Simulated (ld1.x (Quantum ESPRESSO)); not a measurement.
# Pseudopotential generation for iridium: TM, LDA (PW92)

Aim: build the potential from the settings below, then test how well it stands in for the atom: other configurations, scattering, ghost states and the plane-wave cutoff that it needs.

The numbers are computed with ld1.x (Quantum ESPRESSO) 7.5 (LDA (PW92), scalar-relativistic, spin-unpolarised reference atom).

## (1) The atom and the settings

The settings as typed:

```
element                        : iridium (Ir, Z = 77)
type                           : norm-conserving Troullier–Martins (Kleinman–Bylander form)
frozen core                    : [Kr] 4d10 4f14
valence charge                 : 17
reference configuration        : 5s2 5p6 5d7 6s2 6p0
partial waves                  : 5p (bound): rc 2.15 bohr; 5d (bound): rc 2.75 bohr; 5s (bound): rc 1.50 bohr
occupied shells without a wave : 6s
local potential                : the s channel
core correction                : Bessel-smoothed model core inside 1.35 bohr
```

The outer shells as boxes (Hund's rule for the drawing; the calculation is spin-unpolarised):

```
[Kr] core
4d [↑↓][↑↓][↑↓][↑↓][↑↓]
4f [↑↓][↑↓][↑↓][↑↓][↑↓][↑↓][↑↓]
5s [↑↓]
5p [↑↓][↑↓][↑↓]
5d [↑↓][↑↓][↑ ][↑ ][↑ ]
6s [↑↓]
6p [  ][  ][  ]
```

The nodes and maxima of the atom's own shells, from an earlier all-electron run, set the scale for the radii.

All-electron outer shells of the reference configuration (LDA (PW92), scalar-relativistic, ld1.x):

```tsv
shell	level (eV)	outermost node (bohr)	outermost maximum (bohr)
4d	-290.87	0.21	0.42
5s	-98.30	0.50	0.89
4f	-62.54	–	0.39
5p	-54.92	0.54	1.01
5d	-7.36	0.59	1.31
6s	-6.58	1.17	2.38
6p	-1.35	1.39	3.43
```

## (2) Generating the potential

The input, Ir.in:

```
 &input
   title='Ir', zed=77., rel=1, dft='PW', iswitch=3,
   config='[Xe] 4f14 5d7 6s2 6p0',
   nld=3, rlderiv=3.00, eminld=-9.0, emaxld=5.0, deld=0.04
 /
 &inputp
   pseudotype=2, tm=.true., lloc=0,
   nlcc=.true., new_core_ps=.true., rcore=1.35,
   file_pseudopw='Ir.UPF', file_wfcaegen='ae.wfc', file_wfcncgen='nc.wfc', file_beta='beta', file_chi='chi'
 /
3
5P  2  1   6.00   0.00  2.15  2.15  0.0
5D  3  2   7.00   0.00  2.75  2.75  0.0
5S  1  0   2.00   0.00  1.50  1.50  0.0
 &test
   configts(1)='5s2 5p6 5d7 6s2 6p0'
 /
```

On the command line:

```console
ld1.x < Ir.in > Ir.out
```

The output, Ir.out (without the banner and most projector matrices):

```text
     Program LD1 v.7.5
     --------------------------- All-electron run ----------------------------

     Ir
     scalar relativistic calculation

     atomic number is 77.00
     dft =PW   lsd =0 sic =0 latt =0  beta=0.20 tr2=1.0E-14
     Exchange-correlation= PW
                           (   1   4   0   0   0   0   0)
     mesh =1277 r(mesh) = 100.10249 a.u. xmin = -7.00 dx = 0.01250
     1 Ry =  13.60569312 eV, c = 137.03599908

     n l     nl                  e(Ry)          e(Ha)          e(eV)
     1 0     1S 1( 2.00)     -5591.5124     -2795.7562    -76076.4021
     2 0     2S 1( 2.00)      -978.2355      -489.1177    -13309.5718
     2 1     2P 1( 6.00)      -850.1016      -425.0508    -11566.2216
     3 0     3S 1( 2.00)      -228.7718      -114.3859     -3112.5995
     3 1     3P 1( 6.00)      -191.3141       -95.6570     -2602.9609
     4 0     4S 1( 2.00)       -48.7543       -24.3771      -663.3359
     4 1     4P 1( 6.00)       -36.4659       -18.2330      -496.1443
     3 2     3D 1(10.00)      -150.0329       -75.0164     -2041.3010
     5 0     5S 1( 2.00)        -7.2248        -3.6124       -98.2977
     5 1     5P 1( 6.00)        -4.0369        -2.0184       -54.9245
     4 2     4D 1(10.00)       -21.3783       -10.6892      -290.8667
     4 3     4F 1(14.00)        -4.5965        -2.2983       -62.5389
     5 2     5D 1( 7.00)        -0.5406        -0.2703        -7.3556
     6 0     6S 1( 2.00)        -0.4839        -0.2420        -6.5842
     6 1     6P 1( 0.00)        -0.0989        -0.0495        -1.3462

     final scf error:  6.0E-15 reached in  28 iterations

     Etot =  -35634.989436 Ry,  -17817.494718 Ha, -484838.730706 eV

     Ekin =   39618.091542 Ry,   19809.045771 Ha,  539031.595643 eV
     Encl =  -88452.404794 Ry,  -44226.202397 Ha,-1203456.275621 eV
     Eh   =   13871.341209 Ry,    6935.670605 Ha,  188729.211698 eV
     Exc  =    -672.017393 Ry,    -336.008697 Ha,   -9143.262425 eV

     normalization and overlap integrals

     s(1S/1S) =  1.000000  <r> =   0.0174  <r2> =    0.0004  r(max) =   0.0108
     s(2S/2S) =  1.000000  <r> =   0.0736  <r2> =    0.0064  r(max) =   0.0620
     s(2P/2P) =  1.000000  <r> =   0.0663  <r2> =    0.0054  r(max) =   0.0514
     s(3S/3S) =  1.000000  <r> =   0.1906  <r2> =    0.0415  r(max) =   0.1749
     s(3P/3P) =  1.000000  <r> =   0.1914  <r2> =    0.0425  r(max) =   0.1749
     s(4S/4S) =  1.000000  <r> =   0.4236  <r2> =    0.2025  r(max) =   0.3990
     s(4P/4P) =  1.000000  <r> =   0.4508  <r2> =    0.2311  r(max) =   0.4195
     s(3D/3D) =  1.000000  <r> =   0.1733  <r2> =    0.0352  r(max) =   0.1414
     s(5S/5S) =  1.000000  <r> =   0.9766  <r2> =    1.0710  r(max) =   0.8880
     s(5P/5P) =  1.000000  <r> =   1.1329  <r2> =    1.4540  r(max) =   1.0062
     s(4D/4D) =  1.000000  <r> =   0.4787  <r2> =    0.2651  r(max) =   0.4247
     s(4F/4F) =  1.000000  <r> =   0.5352  <r2> =    0.3510  r(max) =   0.3940
     s(5D/5D) =  1.000000  <r> =   1.7208  <r2> =    3.5710  r(max) =   1.3083
     s(6S/6S) =  1.000000  <r> =   2.8821  <r2> =    9.5138  r(max) =   2.3838
     s(6P/6P) =  1.000000  <r> =   4.4705  <r2> =   23.6944  r(max) =   3.4253

     ------------------------ End of All-electron run ------------------------

     --------------------- Generating NC pseudopotential ---------------------

      Generating local pot.: lloc=0, matching radius rcloc =   1.5000

      Computing core charge for nlcc:

       r > 1.36 : true rho core
      Core charge pseudized with two Bessel functions
      Integrated core pseudo-charge :   5.70

      Wfc   5P  rcut= 2.130  Using Troullier-Martins method

      Wfc   5D  rcut= 2.735  Using Troullier-Martins method

     ------------------- End of pseudopotential generation -------------------

     [... the all-electron block is printed once more ...]


     Computing logarithmic derivative in   3.00406

       Warning: n=2, l=1 expected 0 nodes, found 1
       Setting wfc to zero for this iteration
       (This warning will only be printed once per wavefunction)

       Warning: n=3, l=2 expected 0 nodes, found 1
       Setting wfc to zero for this iteration
       (This warning will only be printed once per wavefunction)

       Warning: n=2, l=0 expected 1 nodes, found 2
       Setting wfc to zero for this iteration
       (This warning will only be printed once per wavefunction)

     Computing logarithmic derivative in   3.00406
     Computing the partial wave expansion
       no projector for channel:   0
     R is outside the sphere for l=    1 j= 0.00
     R is outside the sphere for l=    2 j= 0.00

     ---------------------- Testing the pseudopotential ----------------------

     Ir
     scalar relativistic calculation

     atomic number is 77.00   valence charge is 17.00
     dft =PW   lsd =0 sic =0 latt =0  beta=0.20 tr2=1.0E-14
     mesh =1277 r(mesh) = 100.10249 xmin = -7.00 dx = 0.01250

     n l     nl             e AE (Ry)        e PS (Ry)    De AE-PS (Ry)
     1 0     5S   1( 2.00)       -7.22475       -7.22475       -0.00000
     2 1     5P   1( 6.00)       -4.03688       -4.03688       -0.00000
     3 2     5D   1( 7.00)       -0.54062       -0.54063        0.00000
     2 0     6S   1( 2.00)       -0.48393       -0.62851        0.14458  !
     3 1     6P   1( 0.00)       -0.09895       -0.10431        0.00536  !

     eps = 2.0E-15  iter = 30

     Etot =  -35634.989436 Ry,  -17817.494718 Ha, -484838.730706 eV
     Etotps =  -221.309513 Ry,    -110.654756 Ha,   -3011.069317 eV

     Ekin =      63.518212 Ry,      31.759106 Ha,     864.209306 eV
     Encl =    -434.529091 Ry,    -217.264546 Ha,   -5912.069472 eV
     Ehrt =     176.271802 Ry,      88.135901 Ha,    2398.300041 eV
     Ecxc =     -30.378056 Ry,     -15.189028 Ha,    -413.314508 eV
     (Ecc =      -5.958963 Ry,      -2.979482 Ha,     -81.075824 eV)
     Epseu=       3.807620 Ry,       1.903810 Ha,      51.805316 eV

     ---------------------- End of pseudopotential test ----------------------
```

Run time: 3.3 s. Hardware: 1 thread of Neoverse-N1, shared host. This counts the later configuration tests of the new file too.

All-electron and pseudo partial waves u(r) = r·R(r), from the program's wave files:

| r (bohr) | 5s AE | 5s PS |
| --- | --- | --- |
| 0.138 | 0.4597 | 0.1920 |
| 0.275 | -0.4890 | 0.3854 |
| 0.413 | -0.4795 | 0.5846 |
| 0.550 | 0.3020 | 0.7816 |
| 0.688 | 0.9261 | 0.9599 |
| 0.825 | 1.1881 | 1.0800 |
| 0.963 | 1.1871 | 1.1034 |
| 1.100 | 1.0499 | 1.0188 |
| 1.238 | 0.8638 | 0.8587 |
| 1.375 | 0.6804 | 0.6803 |
| 1.513 | 0.5191 | 0.5191 |
| 1.650 | 0.3885 | 0.3885 |
| 1.788 | 0.2856 | 0.2856 |
| 1.925 | 0.2081 | 0.2081 |
| 2.062 | 0.1504 | 0.1504 |
| 2.200 | 0.1077 | 0.1077 |
| 2.338 | 0.0767 | 0.0767 |
| 2.475 | 0.0545 | 0.0545 |
| 2.613 | 0.0386 | 0.0386 |
| 2.750 | 0.0272 | 0.0272 |
| 2.888 | 0.0192 | 0.0192 |
| 3.025 | 0.0135 | 0.0135 |
| 3.162 | 0.0095 | 0.0095 |
| 3.300 | 0.0066 | 0.0066 |
| 3.438 | 0.0046 | 0.0046 |
| 3.575 | 0.0032 | 0.0032 |

(Part 1 of 2 ends here.)
